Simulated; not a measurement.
**Ga5B2Ir6 at fixed geometry**

One self-consistent run on Ga5B2Ir6 (a borrowed structure type, volume estimated), nothing relaxed, to see gap or metal, charges, bonding, and the stress on the cell.

Method: DFT, PBE, no spin polarisation, plane waves, PAW.

## 1. The system as given

Symmetry: P-62m, No. 189, hexagonal system. The conventional cell has a = 6.194 Å, b = 6.194 Å, c = 5.256 Å, α = 90.00°, β = 90.00°, γ = 120.00°. Ir (site symmetry m) is surrounded by 2 B at 2.04 to 2.07 Å. Ga (site symmetry -6) is surrounded by 6 Ir at 2.68 Å. Around Ga (site symmetry m2m) lie 1 B at 2.50 Å and 6 Ir at 2.50 to 2.56 Å. Around B (site symmetry -62m) lie 6 Ir at 2.07 Å and 3 Ga at 2.50 Å. B (site symmetry -62m) has 6 Ir at 2.04 Å as nearest neighbours.

Its coordinates follow in the input file.

It is a restart: the density comes from an earlier run on this cell.

## 2. Self-consistent run

The input, input.yaml:

```yaml
crystal:
  lattice:
    - [6.193599, 0.0, 0.0]
    - [-3.0968, 5.363817, 0.0]
    - [0.0, 0.0, 5.255776]
  atoms:
    - { symbol: Ir, position: [0.2551, 0.0, 0.2545] }
    - { symbol: Ir, position: [0.7449, 0.7449, 0.7455] }
    - { symbol: Ir, position: [0.0, 0.2551, 0.2545] }
    - { symbol: Ir, position: [0.2551, 0.0, 0.7455] }
    - { symbol: Ir, position: [0.7449, 0.7449, 0.2545] }
    - { symbol: Ir, position: [0.0, 0.2551, 0.7455] }
    - { symbol: Ga, position: [0.3333, 0.6667, 0.5] }
    - { symbol: Ga, position: [0.6667, 0.3333, 0.5] }
    - { symbol: Ga, position: [0.0, 0.5968, 0.0] }
    - { symbol: Ga, position: [0.5968, 0.0, 0.0] }
    - { symbol: Ga, position: [0.4032, 0.4032, 0.0] }
    - { symbol: B, position: [0.0, 0.0, 0.0] }
    - { symbol: B, position: [0.0, 0.0, 0.5] }
  symmetry: { tolerance: 0.0003 }
kpoints:
  mp_grid: { grid: [6, 6, 7], shift: [0, 0, 0] }
  band_path:
    path:
      - [0.0, 0.0, 0.0]
      - [0.5, 1.0e-07, 0.0]
      - [0.33333333, 0.33333343, 0.0]
      - [0.0, 0.0, 0.0]
      - [0.0, 0.0, 0.5]
      - [0.5, 1.0e-07, 0.5]
      - [0.33333333, 0.33333343, 0.5]
      - [0.0, 0.0, 0.5]
      - [0.5, 1.0e-07, 0.5]
      - [0.5, 1.0e-07, 0.0]
      - [0.33333333, 0.33333343, 0.5]
    npoints: 6
magnetization:
  spin_polarized: false
scf:
  occupations: { method: fermi_dirac }
  lower_state_search: "off"
  max_iter: 200
hamiltonian:
  pseudopotentials: { kind: paw }
  xc: pbe
basis:
  ecutwfc: 420
  fft_grid_basis: typed
output:
  forces: true
  stress: true
  eigenvalues: true
  populations: true
  elf: true
  write_potential: true
  volumetric_format: npy
  dos:
    e_range: [-12, 8]
    de: 0.05
    projected: { site_lists: { B: [B], Ga: [Ga], Ir: [Ir] } }
checkpoint:
  read: saved_state
```

The run is started by

```sh
dft run input.yaml --threads 1 --pin off --max-ram 2560MiB --backend cpu --events-out ev --progress --plain --runs-dir out
```

Log:

```text
Warning: the atoms were moved onto the symmetric positions of the space group found under crystal.symmetry.tolerance 3.0e-4 (fractional; no operation is sought that the atoms, as they stand in a round, miss by more than twice it, and no atom is moved by as much as it), and the run uses the moved positions. Before a round's move an operation carried an atom to 6.19e-4 Å from where it should land, the largest such distance. Atom 6 (counting from 0) moved farthest, by 3.58e-4 Å; the longest move in fractions of the cell, of whichever atom, is 0.15 of the tolerance, in 1 round. To run the atoms as typed, lower crystal.symmetry.tolerance until the operations that they miss are no longer found, or set crystal.symmetry.detect: false (a key that needs symmetry detection or time reversal refuses this as the deck is read). The positions used, in the order of the run's atom list: position: [0.2551, 0.0, 0.2545]; position: [0.7449, 0.7449, 0.7455]; position: [0.0, 0.2551, 0.2545]; position: [0.2551, 0.0, 0.7455]; position: [0.7449, 0.7449, 0.2545]; position: [0.0, 0.2551, 0.7455]; position: [0.3333333333333333, 0.6666666666666667, 0.5]; position: [0.6666666666666667, 0.3333333333333333, 0.5]; position: [0.0, 0.5968, 0.0]; position: [0.5968, 0.0, 0.0]; position: [0.4032, 0.4032, 0.0]; position: [0.0, 0.0, 0.0]; position: [0.0, 0.0, 0.5]; The lattice was moved too: crystal.lattice misses the space group found at crystal.symmetry.tolerance 3.0e-4 in a digit that the deck types, which is why this is a warning: making the lattice exact moves one of its numbers by a whole unit of that number's last typed decimal, or more. The operation that it misses by the most changes a squared length by the fraction 1.04e-6. The run uses the lattice that is a stretch of the typed one, with no rotation, onto the one that keeps every operation to a double's rounding (on a very oblique basis the stretch itself rounds by more); the deck's lattice vector that moved farthest moved by 1.71e-6 Å. To run the lattice as typed, set crystal.symmetry.tolerance under 1.86e-7, the least fraction by which an operation that the lattice misses changes a squared length (the same key also sets how far an atom may lie from its image, so lowering it can lose operations that the atoms keep only within it), or set crystal.symmetry.detect: false, as for the atoms. crystal.lattice made exact, in Å and degrees: [[6.193600688834128, 2.8867513487961004e-7, 0.0], [-3.096800594417064, 5.3638153930895855, 0.0], [0.0, 0.0, 5.255776]]. Pasted over the deck's crystal.lattice, beside positions in fractional coordinates, it runs the same cell (given as lengths and angles, that cell in the form's own orientation, a rigid turn of the misfit's size from the one run here, for which a checkpoint.post_process_only pass over this run's state can be refused: where this run relaxes nothing, give such a pass this deck's own crystal.lattice, as typed; behind a relaxation, as crystal.lattice, the state's own cell, identity.cell in its checkpoint.json), and a matrix so pasted ends this notice, except on a very skew basis of the lattice, where the rounding of the pasted numbers themselves can read as a misfit: the cell is then moved again, and that move is told again. The lattice as run is in this notice's lattice.as_run_ang field (Run.prep()["deck_notices"] in Python, the deck_notice line of an events file, deck_notices of dft run --dry-run=json, or deck_notices in record.json in the deck's checkpoint.write directory).
Warning: checkpoint.read: basis.xc_grid differs: saved 1, current 2 (points along each axis for each point of the dense box; where the key is left out runs that use forces, runs that use the stress, dielectric runs by a finite field, finite-displacement phonons, runs of phonons.displacement_patterns under a GGA or a meta-GGA, phonons by method: dfpt, dielectric runs by the response, runs on support functions, runs on PAW files under a meta-GGA or a hybrid on one, runs at kind: all_electron or under a hybrid on a GGA, runs under a text's formulas of a gradient, and runs on PAW files that evaluate rPW86 or Becke's exchange or LYP's correlation can take a finer level, which can go by the root key accuracy; a number is taken as typed: the saved number, typed, holds this deck to the state's level, where the deck is accepted there); the SCF iterates at this deck's level from the saved density; a trajectory continued from that state goes on on another energy surface; basis.xc_grid: 1, typed and accepted, keeps it on the saved one
Warning: RAYON_NUM_THREADS=1 ignored (pool sized by the plan → 1); use --threads N
Engine: dft, x86_64-unknown-linux-gnu
Pseudopotentials: kind: paw
Pseudopotential: Ir, paw, valence charge 17, recommended cutoff 420 eV (normal), Ir.paw
Pseudopotential: Ga, paw, valence charge 13, recommended cutoff 420 eV (normal), Ga.paw
Pseudopotential: B, paw, valence charge 3, recommended cutoff 420 eV (normal), B.paw
Functional definition: PBE
  parameter kappa = 0.804
  parameter beta = 0.06672455060314922
  exchange = pbe_x(kappa = kappa, mu = beta*pi^2/3)
  correlation = pbe_c(beta = beta)
Crystal: 13 atoms, lattice volume = 174.604 Å³
Basis set: ecut = 420 eV, 3455 PW (Γ), exchange–correlation on 90×90×72 points (8 copies of the dense FFT grid, shifted against one another)
Bands: 104, of which v1, the nominal top of the filled ones, is band 87 counted from 1 (86 counted from 0)
Symmetry: 12 space group operations
Space group: P-62m (ITA 189), of the structure as read, at distance tolerance 1.7e-3 Å
k-points: 28 of 252 (time reversal used)
Non-local potential: Ir, projectors of the file, l = 0: 3, l = 1: 2, l = 2: 2, l = 3: 1
Non-local potential: Ga, projectors of the file, l = 0: 2, l = 1: 2, l = 2: 3, l = 3: 1
Non-local potential: B, projectors of the file, l = 0: 2, l = 1: 2, l = 2: 1
PAW form: soft (Blöchl's): semilocal exchange-correlation on the pseudo side does not see the compensation charge
PAW one-centre angular grid: Ir, 590 points (default); XC on 64 Gauss nodes
PAW one-centre angular grid: Ga, 590 points (default); XC on 64 Gauss nodes
PAW one-centre angular grid: B, 110 points (default); XC on 64 Gauss nodes
Initial density: read from a saved state, or passed on in memory by an earlier SCF of this step, an earlier step, the calling program or the single point that the run made first
Initial wavefunctions: pseudopotential atomic-orbital guess
Functional: x = pbe(κ = 0.804, μ = 0.2195149727645171), c = pbe(β = 0.06672455060314922)
iter 1 solved again at ethr=8.96e-7 eV; its pass at ethr=3.10e-3 eV (dr2=1.55e-3 eV) is discarded
SCF iter   1: F=—  HF=-90840.630517 eV  |F-HF|=—  |Δ(HF+E_count)|=         —  Δρ=1.54e-3  dr2=1.30e-3  ethr=8.96e-7  ⟨swp⟩=3.0  Hψ=16760  notcnv=0
preconditioner: auto → Kerker (q_TF=auto, 2.724 Å⁻¹)  [metal: Δε(μ)=0.013 eV  Ē_g=12.685 eV  σ=0.100 eV  W_gap=0.03  n_scr=70 (ndim 8)  ℏωp=31.4 eV  f_vac=0.000  D(μ)=6.12/eV (n_scr^D=46)]
SCF iter   2: F=—  HF=-90840.631784 eV  |F-HF|=—  |Δ(HF+E_count)|=   1.27e-3  Δρ=8.20e-4  dr2=4.45e-4  ethr=7.52e-7  ⟨swp⟩=1.0  Hψ=2912  notcnv=0
SCF iter   3: F=—  HF=-90840.632252 eV  |F-HF|=—  |Δ(HF+E_count)|=   4.68e-4  Δρ=8.88e-5  dr2=2.14e-5  ethr=2.57e-7  ⟨swp⟩=2.0  Hψ=3898  notcnv=0
SCF iter   4: F=—  HF=-90840.632435 eV  |F-HF|=—  |Δ(HF+E_count)|=   1.83e-4  Δρ=5.14e-5  dr2=5.07e-6  ethr=1.24e-8  ⟨swp⟩=2.0  Hψ=4441  notcnv=0
SCF iter   5: F=—  HF=-90840.632433 eV  |F-HF|=—  |Δ(HF+E_count)|=   1.75e-6  Δρ=1.48e-5  dr2=9.73e-7  ethr=2.93e-9  ⟨swp⟩=2.4  Hψ=4527  notcnv=0
SCF iter   6: F=-90840.632433 eV  HF=-90840.632433 eV  |F-HF|=4.68e-8  |Δ(HF+E_count)|=   1.74e-7  Δρ=3.84e-6  dr2=7.59e-8  ethr=5.78e-11  ⟨swp⟩=7.7  Hψ=19870  notcnv=0
SCF 1 converged in 6 iterations: F = -90840.632433 eV  dr2 = 7.59e-8
NSCF: frozen V_eff on 61 k-points
SCF converged after 6 iterations
Free energy (F): -90840.632433 eV
Harris-Foulkes:  -90840.632433 eV  (|F-HF|=4.68e-8)
Internal energy: -90840.427830 eV  (E = F + TS)
E sigma→0 (E₀):  -90840.530131 eV
Entropy (-TS):   -0.204602 eV (-15.739 meV/atom)
Fermi energy:    18.249165 eV
--- Per-component energies (eV) ---
  E_band       = -740.259597
  E_kinetic    = 4467.003046
  E_local      = -16698.855030  (includes V_loc(G=0)·N_el)
  E_nonlocal   = 2591.234372
  E_hartree    = 7277.145127
  E_xc         = -2035.273774
  E_vxc        = -2190.782426  (∫ρ·V_xc dr)
  E_paw        = -65449.555577  (= ΣΔE_a)
  E_vpaw       = -3463.149910  (= ΣTr[D̂ρ^β])
  E_aug_tail   = -0.000189  (compensation charges beyond the density's cutoff)
  E_ewald      = -20992.125805
  E_smearing   = -0.204602  (= −TS)
  E_closure    = -0.000000  (closes the sum)
  Σ components = -90840.632433   (vs F -90840.632433, Δ=0.00e0)
--- Forces (eV/Å), atoms counted from 1 ---
  atom   1  Ir     3.32529453     0.00000015    -0.06018920
  atom   2  Ir    -1.66264713    -2.87978962     0.06018920
  atom   3  Ir    -1.66264740     2.87978946    -0.06018920
  atom   4  Ir     3.32529453     0.00000015     0.06018920
  atom   5  Ir    -1.66264713    -2.87978962    -0.06018920
  atom   6  Ir    -1.66264740     2.87978946     0.06018920
  atom   7  Ga     0.00000000    -0.00000000     0.00000000
  atom   8  Ga     0.00000000    -0.00000000     0.00000000
  atom   9  Ga     0.21153361    -0.36638691    -0.00000000
  atom  10  Ga    -0.42306718    -0.00000002    -0.00000000
  atom  11  Ga     0.21153357     0.36638693    -0.00000000
  atom  12  B      0.00000000    -0.00000000     0.00000000
  atom  13  B      0.00000000     0.00000000     0.00000000
  max |Σ_I F_I| component: 7.40e-16 eV/Å
--- Stress (GPa, compression-positive) ---
       25.095530      -0.000000       0.000000
       -0.000000      25.095530       0.000000
        0.000000       0.000000      39.616974
  P = ⅓ Tr σ = 29.9360 GPa (299.360 kbar)
--- Band table (eV; the first three rows and the last of 28) ---
  k-point 0: bands = ["-73.6464", "-73.6300", "-73.6300", "-73.6093", "-73.5932", "-73.5932", "-31.0508", "-31.0082", "-31.0082", "-30.9002", "-30.8260", "-30.6686", "-30.6686", "-30.5968", "-30.5968", "-30.4725", "-30.4725", "-30.4245", "-30.4091", "-30.4091", "-30.4061", "-30.3928", "-30.3928", "-30.3446", "3.6626", "3.6945", "3.6945", "3.6964", "3.6964", "3.7118", "3.7205", "3.7205", "3.7435", "3.7453", "3.7726", "3.7726", "3.7954", "3.8302", "3.8302", "3.9703", "3.9703", "3.9824", "3.9945", "3.9945", "4.0074", "4.0115", "4.0115", "4.0154", "4.0154", "5.8957", "8.6715", "9.9487", "9.9776", "9.9776", "10.0519", "10.9364", "10.9364", "11.9268", "12.3576", "12.8210", "12.8210", "12.9295", "13.5391", "13.5391", "13.5676", "13.5860", "14.1944", "14.1944", "14.4637", "14.7876", "14.7876", "15.4899", "15.6817", "15.6817", "15.8323", "15.8323", "16.1365", "17.2260", "17.2260", "17.4967", "17.4967", "18.0764", "18.0764", "18.1133", "18.1133", "18.2022", "18.5726", "18.5726", "19.3716", "19.9061", "21.3670", "21.4028", "21.4028", "21.6707", "22.7625", "22.8000", "22.8000", "23.1146", "23.4656", "23.4656", "24.4724", "24.4724", "25.2757", "25.8808"]
[... 3 lines left out ...]
--- Löwdin populations: 13 sites ---
  site symbol       q [e]
     0     Ir     16.4537
     1     Ir     16.4537
     2     Ir     16.4537
     3     Ir     16.4537
     4     Ir     16.4537
     5     Ir     16.4537
     6     Ga     13.2853
     7     Ga     13.2853
     8     Ga     13.2221
     9     Ga     13.2221
    10     Ga     13.2221
    11      B      3.6385
    12      B      3.7831
  spilling = 0.003581 (of n_electrons = 173.000000)
```

Run time: 1.7 min. Hardware: 1 thread, shared host; peak memory 1 GiB.

## 3. Forces and stress

Sizes of the largest forces and where they point against the nearest neighbour:

```
atom  force (eV/Å)  nearest  distance (Å)             direction
 Ir1         3.326      B13          2.04          away from it
 Ir2         3.326      B13          2.04          away from it
 Ir3         3.326      B13          2.04          away from it
 Ir4         3.326      B13          2.04          away from it
 Ir5         3.326      B13          2.04          away from it
 Ir6         3.326      B13          2.04          away from it
Ga10         0.423      B12          2.50  (others are as near)
Ga11         0.423      B12          2.50  (others are as near)
```

Diagonalising the stress gives 25.10, 25.10, 39.62 GPa, so P = 29.94 GPa (positive in compression).

## 4. The band path (bands.tsv)

Levels near the Fermi level at the path's corners (eV):

```
point  band 85  band 86  band 87  band 88  band 89  band 90
    Γ    -0.14    -0.05     0.32     0.32     1.12     1.66
    M    -0.36    -0.28    -0.01     0.01     0.21     2.53
    K    -0.31    -0.26    -0.26     0.02     2.16     2.59
    Γ    -0.14    -0.05     0.32     0.32     1.12     1.66
    A    -0.79    -0.74    -0.74     1.25     1.25     1.34
    L    -0.79    -0.67    -0.64     1.65     1.81     2.85
    H    -0.61     0.00     0.57     1.37     1.37     1.79
    A    -0.79    -0.74    -0.74     1.25     1.25     1.34
    L    -0.79    -0.67    -0.64     1.65     1.81     2.85
    M    -0.36    -0.28    -0.01     0.01     0.21     2.53
    H    -0.61     0.00     0.57     1.37     1.37     1.79
```

The same bands between the corners:

```
distance (1/Å)  band 87  band 88
          0.00     0.32     0.32
          0.20    -0.03     0.28
          0.39     0.00     0.18
          0.59    -0.01     0.01
          0.70    -0.17     0.01
          0.81    -0.22     0.01
          0.92    -0.26     0.02
          1.15    -0.11     0.00
          1.37    -0.03     0.22
          1.60     0.32     0.32
          1.80     0.14     0.14
          2.00     0.11     0.63
          2.20    -0.74     1.25
          2.39    -0.50     0.90
          2.59    -0.37     1.13
          2.78    -0.64     1.65
          2.90    -0.48     1.60
          3.01     0.11     1.41
          3.12     0.57     1.37
          3.35    -0.09     0.79
          3.57    -0.53     0.82
          3.80    -0.74     1.25
          3.99    -0.50     0.90
          4.19    -0.37     1.13
          4.38    -0.64     1.65
          4.58    -0.37     0.90
          4.78     0.04     0.10
          4.98    -0.01     0.01
          5.21     0.01     0.60
          5.44     0.52     0.89
          5.67     0.57     1.37
```

## 5. States by energy

States per cell by energy window, from dos.tsv and pdos.tsv (tetrahedra; eV from the Fermi level):

```
from    to  total   B p  Ga s  Ga p  Ir d
-8.0  -7.0   5.01  0.74  1.16  0.61  1.99
-7.0  -6.0   6.38  0.86  1.26  0.66  3.22
-6.0  -5.0   5.67  0.71  0.62  0.52  3.56
-5.0  -4.0   9.20  0.35  0.29  1.42  6.70
-4.0  -3.0   9.64  0.30  0.26  1.22  7.42
-3.0  -2.0  10.83  0.29  0.26  1.94  7.77
-2.0  -1.0  10.08  0.44  0.29  1.36  7.50
-1.0   0.0   9.59  0.34  0.24  1.14  7.30
 0.0   1.0   3.37  0.21  0.15  0.74  1.95
 1.0   2.0   2.31  0.19  0.20  0.69  1.02
 2.0   3.0   4.10  0.26  0.53  1.30  1.74
 3.0   4.0   4.61  0.39  0.93  1.34  1.52
 4.0   5.0   5.38  0.66  0.89  1.78  1.23
```

## 6. Charges

By element, from the tables in the log (a charge is positive for electrons lost):

```
element  atoms  Löwdin charge (e)
     Ir      6              +0.55
     Ga      5     -0.29 to -0.22
      B      2     -0.78 to -0.64
```

Löwdin charges rest on a small set of atomic orbitals that misses 0.4 % of the electrons, so they need not add up to the cell's charge and can differ from Bader's even in sign.

## 7. Maps of the fields

Maps in the plane spanned by b and c at height 0.000 along a (axes of the input's cell), one cell: b runs left to right (19 points from zero), c bottom to top (16 points), 90° apart. These are the smooth PAW fields, not the true ones near the nuclei.

Valence density. Ten steps from '0' (0.05 e/Å³) to '9' (45.70 e/Å³), finer at the low end (step k begins (100^(k/10) - 1)/99 of the way up):
```
1221221111476310111
1122443211122111111
1124665311111001111
1125666410000001111
1124665310000000111
1123444210000000111
1222221100000000112
0121111100000000111
1222221100000000112
1123444210000000111
1124665310000000111
1125666410000001111
1124665311111001111
1122443211122111111
1221221111476310111
0121111112699410111
```

ELF. Ten even steps from '0' (0.00) to '9' (0.70):
```
1596333454100233574
7876786455322334468
5558999746433344445
3349749845533344443
5548989744321234455
7865787433211123578
1596443343210013574
0198555443200012561
1596443343210013574
7865787433211123578
5548989744321234455
3349749845533344443
5558999746433344445
7876786455322334468
1596333454100233574
0197555554030133561
```

Atoms within 0.2 Å of the plane, in fractions of b and c: Ir at (0.26, 0.25), Ir at (0.26, 0.75), Ga at (0.60, 0.00), B at (0.00, 0.00), B at (0.00, 0.50).

At the density minimum on each short contact:

```
contact  length (Å)  minimum at (fraction)  density (e/Å³)   ELF
Ir1–B13       2.040       no inner minimum               –     –
Ga9–B12       2.497                   0.50           0.318  0.26
Ga9–Ir3       2.504                   0.45           0.461  0.39
```

## 8. What came out

| quantity | value |
| --- | --- |
| largest force | 3.326 eV/Å on Ir |
| pressure | 29.9 GPa |
| formation energy (elements from separate runs) | -0.13 eV/atom |
| character | metal |
| density of states, mean within 0.25 eV of the Fermi level | 6.7 per eV per cell |

What this shows: Forces reach 3.3 eV/Å, so the geometry is far from rest and the levels are not those of the relaxed cell. Against the elements' reference phases (Ir fcc, alpha-Ga (Cmce), alpha-rhombohedral (B12); separate runs with the same functional) the formation energy is -0.13 eV per atom, so it holds against falling apart into elements. The atoms are not at rest: the largest force, 3.33 eV/Å, acts on Ir. The pressure of 29.9 GPa says the cell is too small, and unequal principal stresses would change its shape.
